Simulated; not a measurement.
# KHf2O2: one candidate of a structure search, part 3 of 3

The task: take a trial cell of KHf2O2 to zero force and stress.

DFT PBE, scalar-relativistic, plane waves, PAW.

### Step 4. Final relaxation

The end of the coarse run is made exact in the group found at a tolerance of 0.06 Å and reduced to its primitive cell.

Contents of input.yaml:

```yaml
crystal:
  lattice:
    - [5.4296358316, 0.0, 0.0]
    - [-2.7148179158, 4.7022025634, 0.0]
    - [0.0, 0.0, 6.0237260862]
  atoms:
    - { symbol: K, position: [0.0, 0.0, 0.5] }
    - { symbol: Hf, position: [0.3333333333, 0.6666666667, 0.5] }
    - { symbol: Hf, position: [0.6666666667, 0.3333333333, 0.5] }
    - { symbol: O, position: [0.0, 0.0, 0.890106426] }
    - { symbol: O, position: [0.0, 0.0, 0.109893574] }
basis:
  ecutwfc: 420
kpoints:
  mp_grid: { grid: [12, 12, 6] }
hamiltonian:
  xc: pbe
scf:
  occupations: { method: gaussian, width: 0.1 }
output:
  forces: true
  stress: true
  eigenvalues: true
relax:
  adjacent_minimum: "off"
  f_tol: 0.01
  max_steps: 80
  cell: { stress_tol: 0.05 }
```

Started as:

```
> dft run input.yaml --threads 1 --pin off --max-ram 2560MiB --backend cpu --events-out ev --progress --plain --runs-dir out
```

The program printed:

```text
Warning: RAYON_NUM_THREADS=1 ignored (pool sized by the plan → 1); use --threads N
[... 10 set-up lines as earlier in the session ...]
Crystal: 5 atoms, lattice volume = 153.793 Å³
Basis set: ecut = 420 eV, 2991 PW (Γ), exchange–correlation on 80×80×90 points (8 copies of the dense FFT grid, shifted against one another)
Bands: 44, of which v1, the nominal top of the filled ones, is band 37 counted from 1 (36 counted from 0)
[... 1 set-up line as earlier in the session ...]
Space group: P6/mmm (ITA 191), of the structure as read, at distance tolerance 5.4e-5 Å
k-points: 76 of 864
[... 10 set-up lines as earlier in the session ...]
SCF iter   1: F=—  HF=-34103.875651 eV  |F-HF|=—  |Δ(HF+E_count)|=         —  Δρ=3.36e-2  dr2=3.39e0  ethr=1.77e-3  ⟨swp⟩=5.3  Hψ=11419  notcnv=0
preconditioner: auto → LDOS  [metal: Δε(μ)=0.009 eV  Ē_g=11.496 eV  σ=0.100 eV  W_gap=0.05  n_scr=28 (ndim 8)  ℏωp=22.2 eV  f_vac=0.267  D(μ)=9.12/eV (n_scr^D=84)  β→1.0]
SCF iter   2: F=—  HF=-34103.984826 eV  |F-HF|=—  |Δ(HF+E_count)|=   1.09e-1  Δρ=7.10e-2  dr2=1.43e1  ethr=1.77e-3  ⟨swp⟩=2.6  Hψ=5472  notcnv=0  defer=83  recentre
SCF iter   3: F=—  HF=-34103.640927 eV  |F-HF|=—  |Δ(HF+E_count)|=   3.44e-1  Δρ=1.87e-2  dr2=1.18e0  ethr=1.77e-3  ⟨swp⟩=2.0  Hψ=5414  notcnv=0  defer=22
SCF iter   4: F=—  HF=-34103.551463 eV  |F-HF|=—  |Δ(HF+E_count)|=   8.95e-2  Δρ=3.87e-3  dr2=6.56e-2  ethr=1.61e-3  ⟨swp⟩=1.1  Hψ=3854  notcnv=0  defer=36
SCF iter   5: F=—  HF=-34103.549179 eV  |F-HF|=—  |Δ(HF+E_count)|=   2.28e-3  Δρ=8.71e-4  dr2=1.77e-3  ethr=8.99e-5  ⟨swp⟩=1.3  Hψ=3385  notcnv=0  defer=52
SCF iter   6: F=—  HF=-34103.549109 eV  |F-HF|=—  |Δ(HF+E_count)|=   6.93e-5  Δρ=4.87e-4  dr2=7.08e-4  ethr=2.42e-6  ⟨swp⟩=2.0  Hψ=5275  notcnv=0  defer=52
SCF iter   7: F=—  HF=-34103.549130 eV  |F-HF|=—  |Δ(HF+E_count)|=   2.09e-5  Δρ=3.56e-4  dr2=4.26e-4  ethr=9.69e-7  ⟨swp⟩=2.0  Hψ=4316  notcnv=0  defer=52
SCF iter   8: F=—  HF=-34103.549122 eV  |F-HF|=—  |Δ(HF+E_count)|=   8.26e-6  Δρ=2.58e-4  dr2=2.32e-4  ethr=5.83e-7  ⟨swp⟩=1.0  Hψ=3252  notcnv=0  defer=52
SCF iter   9: F=—  HF=-34103.549110 eV  |F-HF|=—  |Δ(HF+E_count)|=   1.21e-5  Δρ=4.34e-5  dr2=5.86e-6  ethr=3.18e-7  ⟨swp⟩=1.1  Hψ=3271  notcnv=0  defer=52
SCF iter  10: F=—  HF=-34103.549332 eV  |F-HF|=—  |Δ(HF+E_count)|=   2.22e-4  Δρ=2.46e-5  dr2=1.86e-6  ethr=8.02e-9  ⟨swp⟩=2.0  Hψ=5387  notcnv=0  defer=52
SCF iter  11: F=—  HF=-34103.549332 eV  |F-HF|=—  |Δ(HF+E_count)|=   6.25e-9  Δρ=8.52e-6  dr2=2.31e-7  ethr=2.55e-9  ⟨swp⟩=1.0  Hψ=3252  notcnv=0  defer=52
SCF iter  12: F=-34103.549332 eV  HF=-34103.549332 eV  |F-HF|=3.17e-9  |Δ(HF+E_count)|=   4.39e-9  Δρ=1.37e-6  dr2=5.02e-9  ethr=1.37e-10  ⟨swp⟩=8.6  Hψ=11948  notcnv=0
SCF 1 converged in 12 iterations: F = -34103.549332 eV  dr2 = 5.02e-9
relax step   1: F+E_penalty+E_count = -34103.54933187 eV  Δ(F+E_penalty+E_count) = +0.000e0 eV  max|allowed force component| = 2.401e-2 eV/Å  Δτ_max = 0.0000 Å  P = +0.047 GPa  Ω = 153.793 Å³  (12 SCF iters, dr2 threshold 1.00e-7 eV, accepted)
Crystal: 5 atoms, lattice volume = 154.109 Å³
Basis set: ecut = 420 eV, 3015 PW (Γ), exchange–correlation on 80×80×90 points (8 copies of the dense FFT grid, shifted against one another)
[... 2 set-up lines as earlier in the session ...]
iter 1 solved again at ethr=9.57e-6 eV; its pass at ethr=3.10e-3 eV (dr2=6.98e-3 eV) is discarded
SCF iter   1: F=—  HF=-34103.549275 eV  |F-HF|=—  |Δ(HF+E_count)|=         —  Δρ=1.46e-3  dr2=7.10e-3  ethr=9.57e-6  ⟨swp⟩=1.0  Hψ=10657  notcnv=0
preconditioner: auto → LDOS  [metal: Δε(μ)=0.001 eV  Ē_g=11.385 eV  σ=0.100 eV  W_gap=0.01  n_scr=28 (ndim 8)  ℏωp=22.2 eV  f_vac=0.277  D(μ)=8.32/eV (n_scr^D=82)  β→1.0]
SCF iter   2: F=—  HF=-34103.548783 eV  |F-HF|=—  |Δ(HF+E_count)|=   4.92e-4  Δρ=9.82e-4  dr2=2.30e-3  ethr=9.57e-6  ⟨swp⟩=1.6  Hψ=3389  notcnv=0
SCF iter   3: F=—  HF=-34103.548845 eV  |F-HF|=—  |Δ(HF+E_count)|=   6.13e-5  Δρ=7.41e-5  dr2=2.08e-5  ethr=3.15e-6  ⟨swp⟩=1.3  Hψ=3370  notcnv=0
SCF iter   4: F=—  HF=-34103.549072 eV  |F-HF|=—  |Δ(HF+E_count)|=   2.27e-4  Δρ=4.23e-5  dr2=2.51e-6  ethr=2.85e-8  ⟨swp⟩=2.0  Hψ=5496  notcnv=0
SCF iter   5: F=—  HF=-34103.549071 eV  |F-HF|=—  |Δ(HF+E_count)|=   5.31e-7  Δρ=1.29e-5  dr2=2.91e-7  ethr=3.43e-9  ⟨swp⟩=2.0  Hψ=5341  notcnv=0
SCF iter   6: F=—  HF=-34103.549071 eV  |F-HF|=—  |Δ(HF+E_count)|=   2.29e-7  Δρ=7.97e-6  dr2=8.90e-8  ethr=4.93e-11  ⟨swp⟩=6.0  Hψ=14805  notcnv=0
SCF iter   7: F=-34103.549071 eV  HF=-34103.549071 eV  |F-HF|=8.09e-9  |Δ(HF+E_count)|=   1.60e-8  Δρ=2.81e-6  dr2=8.02e-9  ethr=4.93e-11  ⟨swp⟩=4.5  Hψ=12639  notcnv=0
SCF 2 converged in 7 iterations: F = -34103.549071 eV  dr2 = 8.02e-9
relax step   2: F+E_penalty+E_count = -34103.54907142 eV  Δ(F+E_penalty+E_count) = +2.604e-4 eV  max|allowed force component| = 1.797e-2 eV/Å  Δτ_max = 0.0002 Å  P = -0.001 GPa  Ω = 154.109 Å³  energy of the carried Pulay correction = -3.494e-4 eV  (7 SCF iters, dr2 threshold 3.60e-8 eV, accepted)
Crystal: 5 atoms, lattice volume = 154.150 Å³
iter 1 solved again at ethr=1.45e-8 eV; its pass at ethr=3.10e-3 eV (dr2=1.06e-5 eV) is discarded
SCF iter   1: F=—  HF=-34103.548908 eV  |F-HF|=—  |Δ(HF+E_count)|=         —  Δρ=8.36e-5  dr2=1.09e-5  ethr=1.45e-8  ⟨swp⟩=2.1  Hψ=13671  notcnv=0
preconditioner: auto → LDOS  [metal: Δε(μ)=0.004 eV  Ē_g=11.379 eV  σ=0.100 eV  W_gap=0.02  n_scr=28 (ndim 8)  ℏωp=22.2 eV  f_vac=0.277  D(μ)=8.30/eV (n_scr^D=82)  β→1.0]
SCF iter   2: F=—  HF=-34103.549031 eV  |F-HF|=—  |Δ(HF+E_count)|=   1.23e-4  Δρ=4.73e-5  dr2=4.52e-6  ethr=1.45e-8  ⟨swp⟩=2.0  Hψ=5445  notcnv=0
SCF iter   3: F=—  HF=-34103.549031 eV  |F-HF|=—  |Δ(HF+E_count)|=   2.15e-8  Δρ=5.88e-6  dr2=8.27e-8  ethr=6.19e-9  ⟨swp⟩=1.7  Hψ=3406  notcnv=0
SCF iter   4: F=-34103.549031 eV  HF=-34103.549031 eV  |F-HF|=7.81e-9  |Δ(HF+E_count)|=   2.65e-8  Δρ=2.01e-6  dr2=1.47e-8  ethr=2.77e-11  ⟨swp⟩=4.0  Hψ=11392  notcnv=0
SCF 3 converged in 4 iterations: F = -34103.549031 eV  dr2 = 1.47e-8
relax step   3: F+E_penalty+E_count = -34103.54903143 eV  Δ(F+E_penalty+E_count) = +3.999e-5 eV  max|allowed force component| = 7.140e-3 eV/Å  Δτ_max = 0.0003 Å  P = -0.002 GPa  Ω = 154.150 Å³  energy of the carried Pulay correction = -3.953e-4 eV  (4 SCF iters, dr2 threshold 2.02e-8 eV, accepted)
Initial wavefunctions: pseudopotential atomic-orbital guess (no wavefunctions were taken with the density)
iter 1 solved again at ethr=1.42e-7 eV; its pass at ethr=3.10e-3 eV (dr2=1.04e-4 eV) is discarded
SCF iter   1: F=—  HF=-34103.549099 eV  |F-HF|=—  |Δ(HF+E_count)|=         —  Δρ=3.75e-5  dr2=2.39e-7  ethr=1.42e-7  ⟨swp⟩=3.2  Hψ=20840  notcnv=0
SCF iter   2: F=—  HF=-34103.549496 eV  |F-HF|=—  |Δ(HF+E_count)|=   3.97e-4  Δρ=1.68e-5  dr2=4.65e-7  ethr=3.27e-10  ⟨swp⟩=3.0  Hψ=7654  notcnv=0
SCF iter   3: F=—  HF=-34103.549496 eV  |F-HF|=—  |Δ(HF+E_count)|=   8.56e-9  Δρ=4.21e-6  dr2=1.24e-8  ethr=3.27e-10  ⟨swp⟩=2.0  Hψ=5237  notcnv=0
SCF iter   4: F=—  HF=-34103.549496 eV  |F-HF|=—  |Δ(HF+E_count)|=   1.39e-8  Δρ=1.65e-6  dr2=2.60e-9  ethr=1.70e-11  ⟨swp⟩=2.0  Hψ=6155  notcnv=0
SCF iter   5: F=—  HF=-34103.549496 eV  |F-HF|=—  |Δ(HF+E_count)|=  5.46e-10  Δρ=5.13e-7  dr2=5.74e-10  ethr=3.56e-12  ⟨swp⟩=2.0  Hψ=6153  notcnv=0
SCF iter   6: F=—  HF=-34103.549496 eV  |F-HF|=—  |Δ(HF+E_count)|=  1.46e-11  Δρ=1.88e-7  dr2=1.50e-10  ethr=1.00e-12  ⟨swp⟩=2.0  Hψ=5376  notcnv=0
SCF iter   7: F=-34103.549496 eV  HF=-34103.549496 eV  |F-HF|=2.18e-11  |Δ(HF+E_count)|=  2.91e-11  Δρ=8.39e-8  dr2=1.65e-11  ethr=1.00e-12  ⟨swp⟩=4.0  Hψ=11538  notcnv=0
SCF 4 converged in 7 iterations: F = -34103.549496 eV  dr2 = 1.65e-11
relax step   4: F+E_penalty+E_count = -34103.54949575 eV  Δ(F+E_penalty+E_count) = -4.643e-4 eV  max|allowed force component| = 7.300e-3 eV/Å  Δτ_max = 0.0000 Å  P = +0.002 GPa  Ω = 154.150 Å³  stress off target by 5.56e-2 GPa  SCF on the basis re-selected at this cell (its energy is not comparable with the rows above)  (7 SCF iters)
basis re-selected at this cell: Δ(F+E_penalty+E_count) = -4.643e-4 eV, ΔP = +0.005 GPa vs the last step (what re-selecting the basis moved, of the pressure what is left beyond the Pulay correction that the steps carried, after the strain that the cell walked since its last selection, with what the two solves' SCF thresholds leave and, on support functions, any second-order correction that the steps lacked; it is no measure of the basis error at this ecutwfc). This SCF's stress stands 5.56e-2 GPa from its target on what of the cell is left free (relax.cell.stress_tol is 5.00e-2 GPa) and its largest allowed force component is 7.30e-3 eV/Å (relax.f_tol is 1.00e-2 eV/Å): not within both, so this SCF does not close the relaxation
Crystal: 5 atoms, lattice volume = 154.178 Å³
iter 1 solved again at ethr=2.70e-7 eV; its pass at ethr=3.10e-3 eV (dr2=1.97e-4 eV) is discarded
SCF iter   1: F=—  HF=-34103.549234 eV  |F-HF|=—  |Δ(HF+E_count)|=         —  Δρ=2.57e-4  dr2=2.03e-4  ethr=2.70e-7  ⟨swp⟩=2.0  Hψ=13060  notcnv=0
preconditioner: auto → LDOS  [metal: Δε(μ)=0.004 eV  Ē_g=11.380 eV  σ=0.100 eV  W_gap=0.02  n_scr=28 (ndim 8)  ℏωp=22.2 eV  f_vac=0.277  D(μ)=8.31/eV (n_scr^D=82)  β→1.0]
SCF iter   2: F=—  HF=-34103.549220 eV  |F-HF|=—  |Δ(HF+E_count)|=   1.44e-5  Δρ=1.73e-4  dr2=6.92e-5  ethr=2.70e-7  ⟨swp⟩=1.7  Hψ=3417  notcnv=0
SCF iter   3: F=—  HF=-34103.549349 eV  |F-HF|=—  |Δ(HF+E_count)|=   1.29e-4  Δρ=1.53e-5  dr2=4.44e-7  ethr=9.48e-8  ⟨swp⟩=2.0  Hψ=5197  notcnv=0
SCF iter   4: F=—  HF=-34103.549443 eV  |F-HF|=—  |Δ(HF+E_count)|=   9.46e-5  Δρ=5.03e-6  dr2=5.44e-8  ethr=6.09e-10  ⟨swp⟩=2.0  Hψ=5516  notcnv=0
SCF iter   5: F=—  HF=-34103.549443 eV  |F-HF|=—  |Δ(HF+E_count)|=   7.95e-9  Δρ=3.28e-6  dr2=1.78e-8  ethr=1.06e-11  ⟨swp⟩=4.4  Hψ=12154  notcnv=0
SCF iter   6: F=-34103.549443 eV  HF=-34103.549443 eV  |F-HF|=2.23e-9  |Δ(HF+E_count)|=  1.31e-10  Δρ=1.15e-6  dr2=1.98e-9  ethr=1.06e-11  ⟨swp⟩=4.0  Hψ=11170  notcnv=0
SCF 5 converged in 6 iterations: F = -34103.549443 eV  dr2 = 1.98e-9
relax step   5: F+E_penalty+E_count = -34103.54944332 eV  Δ(F+E_penalty+E_count) = +5.243e-5 eV  max|allowed force component| = 2.641e-3 eV/Å  Δτ_max = 0.0001 Å  P = +0.003 GPa  Ω = 154.178 Å³  energy of the carried Pulay correction = -7.419e-5 eV  (6 SCF iters, dr2 threshold 7.72e-9 eV, accepted)
iter 1 solved again at ethr=1.37e-7 eV; its pass at ethr=3.10e-3 eV (dr2=9.98e-5 eV) is discarded
SCF iter   1: F=—  HF=-34103.549148 eV  |F-HF|=—  |Δ(HF+E_count)|=         —  Δρ=2.65e-5  dr2=6.53e-8  ethr=1.37e-7  ⟨swp⟩=3.2  Hψ=20848  notcnv=0
SCF iter   2: F=—  HF=-34103.549522 eV  |F-HF|=—  |Δ(HF+E_count)|=   3.74e-4  Δρ=9.30e-6  dr2=8.04e-8  ethr=8.94e-11  ⟨swp⟩=3.0  Hψ=8055  notcnv=0
SCF iter   3: F=—  HF=-34103.549522 eV  |F-HF|=—  |Δ(HF+E_count)|=   2.90e-8  Δρ=3.60e-6  dr2=7.54e-9  ethr=8.94e-11  ⟨swp⟩=2.0  Hψ=5455  notcnv=0
SCF iter   4: F=—  HF=-34103.549522 eV  |F-HF|=—  |Δ(HF+E_count)|=   1.40e-8  Δρ=1.57e-6  dr2=2.36e-9  ethr=1.03e-11  ⟨swp⟩=2.0  Hψ=5504  notcnv=0
SCF iter   5: F=—  HF=-34103.549522 eV  |F-HF|=—  |Δ(HF+E_count)|=   1.88e-9  Δρ=4.09e-7  dr2=4.87e-10  ethr=3.23e-12  ⟨swp⟩=2.0  Hψ=5506  notcnv=0
SCF iter   6: F=-34103.549522 eV  HF=-34103.549522 eV  |F-HF|=2.33e-10  |Δ(HF+E_count)|=  4.00e-10  Δρ=1.41e-7  dr2=4.60e-11  ethr=1.00e-12  ⟨swp⟩=2.9  Hψ=14115  notcnv=0
SCF 6 converged in 6 iterations: F = -34103.549522 eV  dr2 = 4.60e-11
relax step   6: F+E_penalty+E_count = -34103.54952185 eV  Δ(F+E_penalty+E_count) = -7.853e-5 eV  max|allowed force component| = 2.641e-3 eV/Å  Δτ_max = 0.0000 Å  P = +0.004 GPa  Ω = 154.178 Å³  stress off target by 7.35e-3 GPa  SCF on the basis re-selected at this cell (its energy is not comparable with the rows above)  (6 SCF iters)
basis re-selected at this cell: Δ(F+E_penalty+E_count) = -7.853e-5 eV, ΔP = +0.001 GPa vs the last step (what re-selecting the basis moved, of the pressure what is left beyond the Pulay correction that the steps carried, after the strain that the cell walked since its last selection, with what the two solves' SCF thresholds leave and, on support functions, any second-order correction that the steps lacked; it is no measure of the basis error at this ecutwfc). This SCF's stress stands 7.35e-3 GPa from its target on what of the cell is left free (relax.cell.stress_tol is 5.00e-2 GPa) and its largest allowed force component is 2.64e-3 eV/Å (relax.f_tol is 1.00e-2 eV/Å): within both
SCF converged after 6 iterations
Free energy (F): -34103.549522 eV
Harris-Foulkes:  -34103.549522 eV  (|F-HF|=2.33e-10)
Internal energy: -34103.507994 eV  (E = F + TS)
E sigma→0 (E₀):  -34103.528758 eV
Entropy (-TS):   -0.041528 eV (-8.306 meV/atom)
Fermi energy:    6.215732 eV
--- Per-component energies (eV) ---
  E_band       = -801.034879
  E_kinetic    = 1446.556079
  E_local      = -18021.283735  (includes V_loc(G=0)·N_el)
  E_nonlocal   = -2379.110005
  E_hartree    = 8141.357738
  E_xc         = -876.605658
  E_vxc        = -876.704416  (∫ρ·V_xc dr)
  E_paw        = -14950.884984  (= ΣΔE_a)
  E_vpaw       = 2746.786449  (= ΣTr[D̂ρ^β])
  E_aug_tail   = 0.004568  (compensation charges beyond the density's cutoff)
  E_ewald      = -7463.541998
  E_smearing   = -0.041528  (= −TS)
  E_closure    = -0.000000  (closes the sum)
  Σ components = -34103.549522   (vs F -34103.549522, Δ=0.00e0)
--- Forces (eV/Å), atoms counted from 1 ---
  atom   1  K     -0.00000000     0.00000000     0.00000000
  atom   2  Hf     0.00000000     0.00000000    -0.00000000
  atom   3  Hf    -0.00000000     0.00000000     0.00000000
  atom   4  O      0.00000000     0.00000000    -0.00264078
  atom   5  O      0.00000000    -0.00000000     0.00264078
  max |Σ_I F_I| component: 1.16e-18 eV/Å
--- Stress (GPa, compression-positive) ---
        0.001617      -0.000000       0.000000
        0.000000       0.001617       0.000000
        0.000000       0.000000       0.007351
  P = ⅓ Tr σ = 0.0035 GPa (0.035 kbar)
--- Band table (eV; the first three rows and the last of 76) ---
  k-point 0: bands = ["-56.7042", "-56.6715", "-25.6877", "-25.6220", "-25.2943", "-25.2943", "-25.0028", "-25.0028", "-23.7874", "-17.2819", "-9.0325", "-7.5954", "-7.5954", "-6.7930", "-6.7732", "-6.7572", "-6.7572", "-6.7362", "-6.7362", "-6.6572", "-6.6572", "-6.6499", "-6.6499", "-6.5554", "-6.5520", "-6.5095", "-6.5093", "-6.0324", "-0.7823", "0.8706", "0.8706", "2.2214", "5.6947", "5.6947", "6.1777", "6.3587", "6.3587", "6.5203", "6.5203", "7.2569", "7.2569", "7.6057", "8.1670", "8.3798"]
  k-point 1: bands = ["-56.7042", "-56.6715", "-25.6877", "-25.6220", "-25.2943", "-25.2943", "-25.0028", "-25.0028", "-23.7869", "-17.2884", "-8.8876", "-7.5950", "-7.5950", "-6.7939", "-6.7732", "-6.7572", "-6.7572", "-6.7361", "-6.7361", "-6.6572", "-6.6572", "-6.6499", "-6.6499", "-6.5554", "-6.5520", "-6.5095", "-6.5093", "-6.3047", "-0.5648", "0.8578", "0.8578", "2.2284", "5.7361", "5.7361", "6.2365", "6.3376", "6.3376", "6.5298", "6.5298", "7.2900", "7.2900", "7.6554", "7.8797", "8.3246"]
  k-point 2: bands = ["-56.7042", "-56.6715", "-25.6878", "-25.6220", "-25.2943", "-25.2943", "-25.0028", "-25.0028", "-23.7860", "-17.3015", "-8.4888", "-7.5941", "-7.5941", "-6.9414", "-6.7825", "-6.7732", "-6.7572", "-6.7572", "-6.7361", "-6.7361", "-6.6572", "-6.6572", "-6.6499", "-6.6499", "-6.5554", "-6.5520", "-6.5095", "-6.5093", "-0.1483", "0.8325", "0.8325", "2.2353", "5.8184", "5.8184", "6.3008", "6.3008", "6.4200", "6.5437", "6.5437", "7.3264", "7.3763", "7.3763", "7.7620", "8.1942"]
  k-point 75: bands = ["-56.6879", "-56.6879", "-25.6549", "-25.6549", "-25.3517", "-25.1504", "-25.1504", "-24.9647", "-23.7569", "-17.3076", "-8.1024", "-7.6090", "-7.6090", "-7.4210", "-6.7834", "-6.7834", "-6.7590", "-6.7460", "-6.7460", "-6.7386", "-6.6615", "-6.6528", "-6.6528", "-6.6431", "-6.5310", "-6.5310", "-6.5235", "-6.5235", "0.0641", "0.7677", "0.7677", "4.0910", "4.0910", "5.2985", "5.8738", "5.9269", "5.9269", "6.5108", "6.5108", "7.2900", "7.2900", "7.6681", "8.5154", "8.5154"]
--- Relaxed structure (4 steps of the walk, 4 accepted, 2 SCFs on fresh bases) ---
  F+E_penalty+E_count = -34103.54952185 eV   max|allowed force component| = 2.641e-3 eV/Å   (the final SCF, on the basis selected at the relaxed cell)
  cell:  # Å, volume = 154.1778 Å³
    - [5.437329397807476, -7.4818447063250694e-34, 0.0]
    - [-2.718664698903738, 4.708865387245218, 0.0]
    - [0.0, 0.0, 6.021710980991214]
  atoms:
    - { symbol: K, position: [2.128950578332939e-36, 8.586255502947838e-37, 0.5] }
    - { symbol: Hf, position: [0.33333333333333326, 0.6666666666666666, 0.5] }
    - { symbol: Hf, position: [0.6666666666666667, 0.33333333333333326, 0.5] }
    - { symbol: O, position: [9.634001113123462e-37, 2.5918758847407768e-36, 0.8901541617611042] }
    - { symbol: O, position: [-3.5667413595765794e-37, -5.221083315146549e-36, 0.10984583823889583] }
```

Wall time 3.3 min (1 thread of Arm Neoverse V1, shared host); peak memory 0.66 GiB.

Relaxation path:

| step | E - E(step 1) (eV/cell) | largest force component (eV/Å) | pressure (GPa) | volume (Å³) |
| --- | --- | --- | --- | --- |
| 1 | 0.0000 | 0.0240 | 0.05 | 153.79 |
| 2 | 0.0003 | 0.0180 | 0.00 | 154.11 |
| 3 | 0.0003 | 0.0071 | 0.00 | 154.15 |
| 4 | -0.0002 | 0.0073 | 0.00 | 154.15 |
| 5 | -0.0001 | 0.0026 | 0.00 | 154.18 |
| 6 | -0.0002 | 0.0026 | 0.00 | 154.18 |

Step 1 is the start. Steps 4, 6 each repeat the geometry before them on a plane-wave basis chosen anew, so the energy can jump there without any move.

|  | before | after | change |
| --- | --- | --- | --- |
| a (Å) | 5.430 | 5.437 | +0.1 % |
| b (Å) | 5.430 | 5.437 | +0.1 % |
| c (Å) | 6.024 | 6.022 | 0.0 % |
| volume (Å³/atom) | 30.76 | 30.84 | +0.3 % |
| shortest distance (Å) | 1.324 | 1.323 | -0.1 % |
| space group (0.01 Å) | P6/mmm | P6/mmm | same |

The run keeps the 24 symmetry operations of the start, so it could not have lowered the symmetry.

### Step 5. Changed: ecutwfc 40.4 Ry, xc revpbe, preconditioner resta

Contents of input.yaml:

```yaml
crystal:
  lattice:
    - [5.4373293978, 0.0, 0.0]
    - [-2.7186646989, 4.7088653872, 0.0]
    - [0.0, 0.0, 6.021710981]
  atoms:
    - { symbol: K, position: [0.0, 0.0, 0.5] }
    - { symbol: Hf, position: [0.3333333333, 0.6666666667, 0.5] }
    - { symbol: Hf, position: [0.6666666667, 0.3333333333, 0.5] }
    - { symbol: O, position: [0.0, 0.0, 0.8901541618] }
    - { symbol: O, position: [0.0, 0.0, 0.1098458382] }
basis:
  ecutwfc: "40.4 Ry"
kpoints:
  mp_grid: { grid: [12, 12, 6] }
hamiltonian:
  xc: revpbe
scf:
  occupations: { method: gaussian, width: 0.1 }
  mixing: { preconditioner: resta }
output:
  forces: true
  eigenvalues: true
  stress: true
```

Started as:

```
> dft run input.yaml --threads 1 --pin off --max-ram 2560MiB --backend cpu --events-out ev --progress --plain --runs-dir out
```

The program printed, cut to the lines that bear on the results:

```text
Warning: RAYON_NUM_THREADS=1 ignored (pool sized by the plan → 1); use --threads N
[...]
[... 4 set-up lines as earlier in the session ...]
Functional definition: revPBE
[...]
Crystal: 5 atoms, lattice volume = 154.178 Å³
[...]
  atom   2  Hf     0.00000000    -0.00000000     0.00000000
  atom   3  Hf     0.00000000     0.00000000     0.00000000
  atom   4  O      0.00000000     0.00000000    -0.14909244
  atom   5  O      0.00000000     0.00000000     0.14909244
[...]
--- Stress (GPa, compression-positive) ---
        0.969858       0.000000       0.000000
       -0.000000       0.969858       0.000000
        0.000000       0.000000       1.396409
  P = ⅓ Tr σ = 1.1120 GPa (11.120 kbar)
--- Band table (eV; the first three rows and the last of 76) ---
[...]
```

Wall time 54 s (1 thread of Arm Neoverse V1, shared host); peak memory 0.78 GiB.

```csv
run,ending,energy change,pressure (GPa),gap (eV),force (eV/Å),cycles,time
step 4,converged,-,0.0,0.00,0.00,-,3.3 min
variant,converged,not comparable,1.1,0.00,0.15,11,54 s
```

A change of functional puts the total energy on another scale; the pressure goes from 0.0 to 1.1 GPa and the largest force goes from 0.00 to 0.15 eV/Å. The cutoff changed too.

### Step 6. Summary of results

The summary covers parts 1 to 3. Changes of volume or cell count from the first structure of part 1.

| quantity | value |
| --- | --- |
| symmetry at the end (tolerance 0.05 Å) | space group P6/mmm (No. 191) |
| conventional cell | a = 5.437 Å, b = 5.437 Å, c = 6.022 Å, α = 90.00°, β = 90.00°, γ = 120.00° |
| volume | 30.84 Å³/atom |
| energy over the elements (uncorrected; H, N, O, F and Cl as molecules) | +1.38 eV/atom |
| gap on the mesh | none (metal) |

The space group P6/mmm (No. 191) is kept, and the volume per atom grows by 61.8 % from the first guess. The formation energy is positive, so the separate elements lie lower. No finished test with a distortion of lower symmetry is shown, so the end may be a saddle point. Spin-orbit coupling is left out for Hf. Spin polarisation is off in the runs that give these values; a magnetic solution could lie lower.
